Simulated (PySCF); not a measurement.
**One shape, several levels: C3H10AlN (SMILES C[CH2][AlH][NH]C)**

We compute a comparison of 6 runs (HF/STO-3G, HF/3-21G, PBE0/6-31G, B3LYP/6-31G*, PBE0/6-31G**, PBE0/def2-SVP) of C3H10AlN. Input form: a Python script.

The calculation is run with PySCF 2.14.0.

## 1. The molecule

C3H10AlN has 15 atoms, charge 0, and is taken as a singlet. SMILES: `C[CH2][AlH][NH]C`. The shape comes from GFN2-xTB, which is rough for such elements, and wasn't checked as a minimum. This is one conformer, not always the lowest.

Bond lengths: C1–C2 1.539 Å, C2–Al3 2.013 Å, Al3–N4 1.790 Å, N4–C5 1.463 Å, C1–H6 1.091 Å, C1–H7 1.090 Å, C1–H8 1.090 Å, C2–H9 1.101 Å, C2–H10 1.101 Å, Al3–H11 1.543 Å, N4–H12 1.017 Å, C5–H13 1.089 Å, C5–H14 1.095 Å, C5–H15 1.095 Å. Some angles: C1–C2–Al3 114.2°, C2–Al3–N4 125.9°, Al3–N4–C5 131.8°, C1–C2–H9 108.9°, C1–C2–H10 107.6°, Al3–C2–H9 108.9°, Al3–C2–H10 112.0°, C2–C1–H6 111.4°, C2–C1–H7 110.7°, C2–C1–H8 110.5°.

## 2. Energy and gradient at HF/STO-3G (run 1)

input.py reads:

```python
# C[CH2][AlH][NH]C
from pyscf import gto

mol = gto.M(
    atom='''
C   -1.777640   0.984880   1.200770
C   -0.293750   1.386160   1.116510
Al   0.945000  -0.130180   0.649920
N    0.703720  -1.315540  -0.669670
C    1.063370  -1.282980  -2.086990
H   -2.413840   1.850520   1.390880
H   -1.937060   0.262950   2.001370
H   -2.102800   0.523880   0.268320
H    0.015200   1.815940   2.081530
H   -0.213720   2.218200   0.400630
H    2.229460  -0.293700   1.489930
H    0.298040  -2.225740  -0.464110
H    1.494770  -0.309740  -2.318140
H    1.801810  -2.052490  -2.333930
H    0.187450  -1.432180  -2.727040
''',
    basis='sto-3g',
    verbose=4,
    max_memory=1860,
)

calc0 = mol.RHF()
calc0.conv_tol = 1e-10
calc0.kernel()
if not calc0.converged:
    calc0 = calc0.newton().run(calc0.mo_coeff, calc0.mo_occ)

e_tot = calc0.e_tot
print('E(%s) = %.9f' % ('HF', e_tot))
grad = calc0.nuc_grad_method().kernel()
dip = calc0.dip_moment()
pop, q = calc0.mulliken_pop()
```

Command:

```bash
OMP_NUM_THREADS=1 python input.py
```

Standard output:

```text
PySCF version 2.14.0

[... 67 lines left out ...]
converged SCF energy = -410.822647697633
[... 12 lines left out ...]
Dipole moment(X, Y, Z, Debye):  0.03957, -0.20410,  0.17340
[... 55 lines left out ...]
charge of   14H =      0.04234
```

Wall time 6.3 s (1 thread of Intel Xeon at 2.70GHz, shared host); peak memory 0.12 GiB.

## 3. Energy and forces at HF/3-21G (run 2)

calc.py reads:

```python
from pyscf import gto, scf

mol = gto.Mole()
mol.atom = '''
C   -1.777640   0.984880   1.200770
C   -0.293750   1.386160   1.116510
Al   0.945000  -0.130180   0.649920
N    0.703720  -1.315540  -0.669670
C    1.063370  -1.282980  -2.086990
H   -2.413840   1.850520   1.390880
H   -1.937060   0.262950   2.001370
H   -2.102800   0.523880   0.268320
H    0.015200   1.815940   2.081530
H   -0.213720   2.218200   0.400630
H    2.229460  -0.293700   1.489930
H    0.298040  -2.225740  -0.464110
H    1.494770  -0.309740  -2.318140
H    1.801810  -2.052490  -2.333930
H    0.187450  -1.432180  -2.727040
'''
mol.basis = '3-21g'
mol.spin = 0
mol.verbose = 4
mol.charge = 0
mol.max_memory = 1860
mol.build()

mf = scf.RHF(mol)
mf.conv_tol = 1e-10
mf.kernel()
if not mf.converged:
    mf = mf.newton().run(mf.mo_coeff, mf.mo_occ)

energy = mf.e_tot
print(f'total energy: {energy:.8f} hartree')
grad = mf.nuc_grad_method().kernel()
mf.analyze()
```

Command:

```bash
OMP_NUM_THREADS=1 python calc.py
```

Standard output:

```text
PySCF version 2.14.0

[... 87 lines left out ...]
Two-electron Coulomb Energy =          409.132224849070326
[... 11 lines left out ...]
MO #9   energy= -3.15331743439511  occ= 2
[... 9 lines left out ...]
MO #19  energy= -0.510089187213511 occ= 2
[... 9 lines left out ...]
MO #29  energy= 0.304211960521931  occ= 0
[... 9 lines left out ...]
MO #39  energy= 0.438005373441621  occ= 0
[... 9 lines left out ...]
MO #49  energy= 1.05209927659037   occ= 0
[... 9 lines left out ...]
MO #59  energy= 1.37930369201891   occ= 0
[... 9 lines left out ...]
MO #69  energy= 2.77973299268082   occ= 0
[... 87 lines left out ...]
Dipole moment(X, Y, Z, Debye): -0.55695, -0.50308, -0.70735
```

Run time: 6.9 s. Hardware: 1 thread of Intel Xeon at 2.70GHz, shared host; peak memory 0.14 GiB.

Runs 3 to 5 aren't shown in full; the table further down has their settings and results.

## 4. Energy and forces at PBE0/def2-SVP (run 6)

job.py reads:

```python
import pyscf.grad
from pyscf import gto, dft

mol = gto.Mole()
mol.atom = '''
C       -1.777640       0.984880       1.200770
C       -0.293750       1.386160       1.116510
Al       0.945000      -0.130180       0.649920
N        0.703720      -1.315540      -0.669670
C        1.063370      -1.282980      -2.086990
H       -2.413840       1.850520       1.390880
H       -1.937060       0.262950       2.001370
H       -2.102800       0.523880       0.268320
H        0.015200       1.815940       2.081530
H       -0.213720       2.218200       0.400630
H        2.229460      -0.293700       1.489930
H        0.298040      -2.225740      -0.464110
H        1.494770      -0.309740      -2.318140
H        1.801810      -2.052490      -2.333930
H        0.187450      -1.432180      -2.727040
'''
mol.max_memory = 1860
mol.verbose = 4
mol.basis = 'def2-svp'
mol.build()

mf = dft.RKS(mol)
mf.xc = 'pbe0'
mf.conv_tol = 1e-10
mf.grids.level = 5
mf.kernel()
if not mf.converged:
    mf = mf.newton().run(mf.mo_coeff, mf.mo_occ)

etot = mf.e_tot
print('E = %.10f Eh' % etot)
grad = mf.Gradients().kernel()
dip = mf.dip_moment()
pop, q = mf.mulliken_pop()
```

Command:

```bash
OMP_NUM_THREADS=1 python job.py
```

Standard output:

```text
PySCF version 2.14.0

[... 82 lines left out ...]
converged SCF energy = -416.984056311707
[... 13 lines left out ...]
Dipole moment(X, Y, Z, Debye): -0.62247, -0.49933, -0.67223
[... 140 lines left out ...]
charge of   14H =      0.03140
```

It took 71 s on 1 thread of Intel Xeon at 2.70GHz, shared host; peak memory 1.3 GiB.

## 5. The series

```csv
run,level,integration grid,Cartesian functions,energy (Eh),dipole moment (D),HOMO energy (eV),LUMO energy (eV),wall time
1,HF/STO-3G,–,no,-410.822648,0.27,-6.48,8.69,6.3 s
2,HF/3-21G,–,no,-413.516532,1.03,-8.95,1.89,6.9 s
3,PBE0/6-31G,5,no,-417.106021,0.94,-5.68,-0.98,44 s
4,B3LYP/6-31G* (Cartesian functions),5,yes,-417.524961,0.97,-5.54,-1.07,56 s
5,PBE0/6-31G** (spherical functions),5,no,-417.176931,0.97,-5.81,-0.87,79 s
6,PBE0/def2-SVP,5,no,-416.984056,1.04,-5.95,-0.88,71 s
```

## 6. Results

```
                       quantity          value
            run 6: total energy  -416.98406 Eh
           run 6: dipole moment         1.04 D
             run 6: HOMO energy       -5.95 eV
             run 6: LUMO energy       -0.88 eV
           run 6: HOMO–LUMO gap        5.07 eV
run 6: largest force on an atom     1.176 eV/Å
```

The dipole moment runs from 0.27 D (HF/STO-3G) to 1.04 D (PBE0/def2-SVP). The two ends differ in method and basis. The HOMO–LUMO gap runs from 4.47 eV (B3LYP/6-31G*) to 15.17 eV (HF/STO-3G). Totals of different functionals can't be ranked against each other. In run 1 the basis is minimal, so dipoles, gaps and forces are rough. All runs together took 4.4 min, the longest 79 s.
